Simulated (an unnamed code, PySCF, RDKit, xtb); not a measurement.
# C3H2LiNa: from the formula to a structure, part 3 of 3

Only the formula C3H2LiNa is given. Aim: find the structure of lowest free energy at 298.15 K, then its properties.

xtb, the unnamed code and PySCF; isolated molecules.

**16. The cation at the same geometry (PBE0/def2-TZVPD)**

Input file input.yaml:

```yaml
crystal:
  periodic: [false, false, false]
  atoms:
    - {symbol: C, position_ang: [0.811193, -0.001581, 1.484818]}
    - {symbol: C, position_ang: [0.266723, 1.272326, 1.700352]}
    - {symbol: C, position_ang: [-0.501618, 2.269313, 1.518699]}
    - {symbol: Li, position_ang: [-0.816432, 0.663860, 0.222373]}
    - {symbol: Na, position_ang: [-0.314757, 4.072670, 2.804326]}
    - {symbol: H, position_ang: [1.811513, -0.065945, 1.052544]}
    - {symbol: H, position_ang: [0.610418, -0.777776, 2.225668]}
basis:
  gaussian: {orbitals: def2-TZVPD}
total_charge: 1
magnetization: {spin_polarized: true, initial_magnetization: 1}
hamiltonian: {xc: pbe0}
```

On the command line:

```sh
$ dft run input.yaml --threads 2 --pin off --max-ram 4350MiB --events-out events.jsonl --progress --plain --runs-dir runs
```

The log of the run (excerpt; [...] marks lines left out):

```text
Warning: RAYON_NUM_THREADS=2 ignored (pool sized by the plan → 2); use --threads N
Functional definition: PBE0
  name "PBE0"
[...]
1119 factors; their error is unknown
[...]
mean field -7750.80295992 eV, -284.8367550943 hartree, gradient 2.1e-5 eV, S^2 0.775666; 0 other end points of the search recorded, 0 dependent functions left out
reference -7750.80300282 eV, -284.8367566705 hartree; 17, 16 occupied and 164, 165 virtual orbitals, 1119 factors
Total energy: -7750.80300282 eV, -284.8367566705 hartree
```

Wall time 13 s (2 threads of Intel Xeon at 2.50GHz (Skylake/Cascade Lake), shared host); peak memory 0.48 GiB.

Difference from the parent: 5.50 eV.

**17. The anion at the same geometry (PBE0/def2-TZVPD)**

Edit input.yaml of step 16 so:

```diff
@@ -11,5 +11,11 @@
 basis:
-  gaussian: {orbitals: def2-TZVPD}
-total_charge: 1
-magnetization: {spin_polarized: true, initial_magnetization: 1}
-hamiltonian: {xc: pbe0}
+  gaussian:
+    orbitals: def2-TZVPD
+total_charge: -1
+magnetization:
+  spin_polarized: true
+  initial_magnetization: 1
+hamiltonian:
+  xc: {name: PBE0}
+scf:
+  lower_state_search: "off"
```

On the command line:

```sh
$ dft run input.yaml --threads 2 --pin off --max-ram 4350MiB --events-out events.jsonl --progress --plain --runs-dir runs
```

The log of the run (excerpt; [...] marks lines left out):

```text
Warning: RAYON_NUM_THREADS=2 ignored (pool sized by the plan → 2); use --threads N
Functional definition: PBE0
  name "PBE0"
[...]
1119 factors; their error is unknown
[...]
mean field -7756.74770346 eV, -285.0552203898 hartree, gradient 2.1e-6 eV, S^2 0.750214; 0 other end points of the search recorded, 0 dependent functions left out
reference -7756.74776593 eV, -285.0552226854 hartree; 18, 17 occupied and 163, 164 virtual orbitals, 1119 factors
Total energy: -7756.74776593 eV, -285.0552226854 hartree
Checks for a lower state left out: stability, starts, cluster_reference, orbital_swaps, neighbouring_geometries, increment
```

Wall time 12 s (2 threads of Intel Xeon at 2.50GHz (Skylake/Cascade Lake), shared host).

Parent less the species with the added electron: 0.45 eV.

**18. The triplet at the same geometry (PBE0/def2-TZVPD)**

Edit input.yaml of step 17 so:

```diff
@@ -11,11 +11,4 @@
 basis:
-  gaussian:
-    orbitals: def2-TZVPD
-total_charge: -1
-magnetization:
-  spin_polarized: true
-  initial_magnetization: 1
-hamiltonian:
-  xc: {name: PBE0}
-scf:
-  lower_state_search: "off"
+  gaussian: {orbitals: def2-TZVPD}
+magnetization: {spin_polarized: true, initial_magnetization: 2}
+hamiltonian: {xc: pbe0}
```

On the command line:

```sh
$ dft run input.yaml --threads 2 --pin off --max-ram 4350MiB --events-out events.jsonl --progress --plain --runs-dir runs
```

The log of the run (excerpt; [...] marks lines left out):

```text
Warning: RAYON_NUM_THREADS=2 ignored (pool sized by the plan → 2); use --threads N
Functional definition: PBE0
  name "PBE0"
[...]
1119 factors; their error is unknown
[...]
mean field -7754.42709220 eV, -284.9699394990 hartree, gradient 2.2e-5 eV, S^2 2.020116; 3 other end points of the search recorded, 0 dependent functions left out
reference -7754.42715119 eV, -284.9699416668 hartree; 18, 16 occupied and 163, 165 virtual orbitals, 1119 factors
Total energy: -7754.42715119 eV, -284.9699416668 hartree
```

Wall time 28 s (2 threads of Intel Xeon at 2.50GHz (Skylake/Cascade Lake), shared host); peak memory 0.48 GiB.

It lies 1.88 eV above the singlet.

**19. Stability of the closed-shell solution (PBE0/def2-SVP)**

Input file input.py:

```python
# C3H2LiNa
from pyscf import gto, dft

mol = gto.M(
    atom='''
C    0.811193  -0.001581   1.484818
C    0.266723   1.272326   1.700352
C   -0.501618   2.269313   1.518699
Li  -0.816432   0.663860   0.222373
Na  -0.314757   4.072670   2.804326
H    1.811513  -0.065945   1.052544
H    0.610418  -0.777776   2.225668
''',
    charge=0,
    verbose=3,
    spin=0,
    max_memory=3100,
    basis='def2-svp',
)

ks = dft.RKS(mol, xc='pbe0')
ks = ks.density_fit(auxbasis='def2-universal-jkfit')
ks.grids.level = 3
ks.max_cycle = 100
ks.kernel()
if not ks.converged:
    ks = ks.newton().run(ks.mo_coeff, ks.mo_occ)

e_final = ks.e_tot
print(f'total energy: {e_final:.8f} hartree')
mo_i, mo_e, stable_i, stable_e = ks.stability(internal=True, external=True, return_status=True)
print('stable: internal', stable_i, 'external', stable_e)
```

On the command line:

```sh
$ OMP_NUM_THREADS=2 python input.py
```

The log of the run:

```text
converged SCF energy = -284.845911135932
total energy: -284.84591114 hartree
<class 'pyscf.df.df_jk.DFRKS'> wavefunction is stable in the internal stability analysis
<class 'pyscf.df.df_jk.DFRKS'> wavefunction is stable in the real -> complex stability analysis
<class 'pyscf.df.df_jk.DFRKS'> wavefunction is stable in the RHF/RKS -> UHF/UKS stability analysis
stable: internal True external True
```

**20. Outcome**

This closing draws on all 3 parts.

```
                                               quantity                                                                      value
                                 lowest structure found                                     [Na][C]1[Li]2[CH2][C]21 ‡, singlet, Cs
                                          next finalist               [Li][C]1[C]2[CH2][Na]12 ‡, singlet, 5.4 kcal/mol higher in G
              share at equilibrium, among the finalists                                                                    100.0 %
                                                 funnel  104 starts, 48 minima at GFN2-xTB, 19 screening runs, 6 relaxed, 3 ranked
harmonic wavenumbers, lowest and highest (B3LYP/6-31G*)                                                           53 and 3150 cm⁻¹
                    rotational constants, same geometry                                              0.5679, 0.07811, 0.06961 cm⁻¹
                        dipole moment (PBE0/def2-TZVPD)                                                                     5.99 D
                          HOMO energy (PBE0/def2-TZVPD)                                                                   -3.75 eV
                          LUMO energy (PBE0/def2-TZVPD)                                                                   -1.29 eV
                        HOMO–LUMO gap (PBE0/def2-TZVPD)                                                                    2.46 eV
             lowest excitation (TD-CAM-B3LYP/def2-SVPD)                                                        2.19 eV (f = 0.133)
    lowest triplet excitation, same level, Tamm-Dancoff                                                                    1.94 eV
                             vertical ionisation energy                                                                    5.50 eV
                             vertical electron affinity                                                                    0.45 eV
                          vertical triplet less singlet                                                                   +1.88 eV
```

**Reading.** The search ends on `[Na][C]1[Li]2[CH2][C]21` ‡. The next finalist is drawn with the same bonds, or is the same ion pair with the metal elsewhere. B3LYP/6-31G*, HF/def2-TZVP and MP2/def2-TZVP already put its bonding pattern lowest among the structures in one piece. 19 minima inside the window were never screened. Lowest found is not proven lowest: the search is finite, and each finalist counts with one conformer. Patterns outside the rules of the enumeration were met only by chance. Bonds to the alkali or alkaline-earth atom are largely ionic, and its place along soft bends is ill-defined. The lowest isomer need not be the one that is made and kept in a bottle, which depends on barriers.

‡ marks the bonded skeleton alone, with all bonds drawn single: no Lewis structure was assigned that passes a check against the bond lengths.
